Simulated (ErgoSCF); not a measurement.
# H2Te (TeH2) at PBE/3-21G

Aim: the vertical electron affinity of H2Te (TeH2) at PBE/3-21G, from 2 runs. 

The results are computed with ErgoSCF 3.8.

5 further runs of the same task are left out: 2 that didn't finish, 3 set aside as unsound or not needed.

**1. The structure to begin with**

H2Te has 3 atoms, charge 0, and is taken as a singlet. As SMILES, `[H][Te][H]`. The shape comes from GFN2-xTB, which is rough for such elements, and wasn't checked as a minimum.

Bond lengths: Te1–H2 1.641 Å, Te1–H3 1.641 Å. Angles: H2–Te1–H3 87.9°.

**2. The energy at PBE/3-21G**

The input, input.ego:

```
# H2Te
set_nthreads("env")
molecule_inline Angstrom
Te     0.004890    -0.008080    -0.787900
H      1.136250    -0.016490     0.401160
H     -1.141140     0.024570     0.386740
EOF
XC.type = "GC2"
basis = "3-21G"
scf.max_number_of_iterations = 150
scf.output_mulliken_pop = 1
scf.convergence_threshold = 1e-06
tmpdir = "."
run "PBE"
```

On the command line:

```sh
$ ergo < input.ego
```

Log:

```text
[...]
INDF Weighted mixed functional:
[...]
INSC Energy   1 =      -5979.16102183067
[...]
INDE PURIFICATION CONVERGED after 26 iterations
[...]
INDE PURIFICATION CONVERGED after 36 iterations
[...]
INDE PURIFICATION CONVERGED after 33 iterations
[...]
INDE PURIFICATION CONVERGED after 33 iterations
[...]
INDE E(LUMO) - E(HOMO) <=          0.17217271742 =          4.68505833708 eV
[...]
INSC Energy  11 =      -6585.92716596342  ( diff     -0.000000000018190 )
[...]
RESC CONVERGED after  11 iterations.
RESC FINAL ENERGY:      -6585.92716596342
[...]
INSC SCF: dipole_moment_x [atomic units] =      -0.00214115
INSC SCF: dipole_moment_y [atomic units] =       0.00362591
INSC SCF: dipole_moment_z [atomic units] =       0.35365686
[...]
```

Run time: 6 s. Hardware: 1 thread of Intel Xeon at 2.50GHz (Skylake/Cascade Lake), shared host; peak memory 0.27 GiB.

**3. The doublet anion at the same level**

The input, job.ego:

```
# H2Te, PBE
set_nthreads(1)
XC.type = "GC2"
spin_polarization = 1
scf.convergence_threshold = 1e-06
scf.max_number_of_iterations = 150
charge = -1
scf.output_mulliken_pop = 1
tmpdir = "."
basis = "3-21G"
molecule_inline Angstrom
Te     0.004890    -0.008080    -0.787900
H      1.136250    -0.016490     0.401160
H     -1.141140     0.024570     0.386740
EOF
run "PBE"
```

On the command line:

```sh
$ ergo < job.ego
```

Log:

```text
[...]
INDF Weighted mixed functional:
[...]
INSC Energy   1 =      -6056.08064810473
[...]
INDE PURIFICATION CONVERGED after 34 iterations
[...]
INDE PURIFICATION CONVERGED after 26 iterations
[...]
INDE PURIFICATION CONVERGED after 33 iterations
[...]
INDE E(LUMO) - E(HOMO) <=          0.19932778958 =          5.42398549780 eV
[...]
INSC Energy  11 =      -6585.85977537450  ( diff     -0.000000000743967 )
[...]
RESC CONVERGED after  11 iterations.
RESC FINAL ENERGY:      -6585.85977537450
RESC FINAL <S2> =          0.75136534973
[...]
INSC SCF: dipole_moment_x [atomic units] =      -0.00967643
INSC SCF: dipole_moment_y [atomic units] =       0.01619563
INSC SCF: dipole_moment_z [atomic units] =       1.57948880
[...]
```

It took 7.2 s on 1 thread of Intel Xeon at 2.50GHz (Skylake/Cascade Lake), shared host; peak memory 0.27 GiB.

**4. Results**

At PBE/3-21G:

| quantity | value |
| --- | --- |
| singlet H2Te: total energy | -6585.92717 Eh |
| singlet H2Te: dipole moment | 0.90 D |
| doublet anion: total energy | -6585.85978 Eh |
| doublet anion: ⟨S²⟩ | 0.751 |
| vertical electron affinity (to the doublet anion) | -1.834 eV |

In words: The anion lies 1.83 eV (42 kcal/mol) above the neutral: the electron isn't bound at this level, and such a value depends on the basis. Without diffuse functions anions come out too high. Mulliken charges (singlet H2Te) run from -0.06 on H2 to +0.12 on Te1; they depend strongly on the basis. Relativity is left out (singlet H2Te) although the molecule holds a heavy atom. Relativity is left out (doublet anion) although the molecule holds a heavy atom.
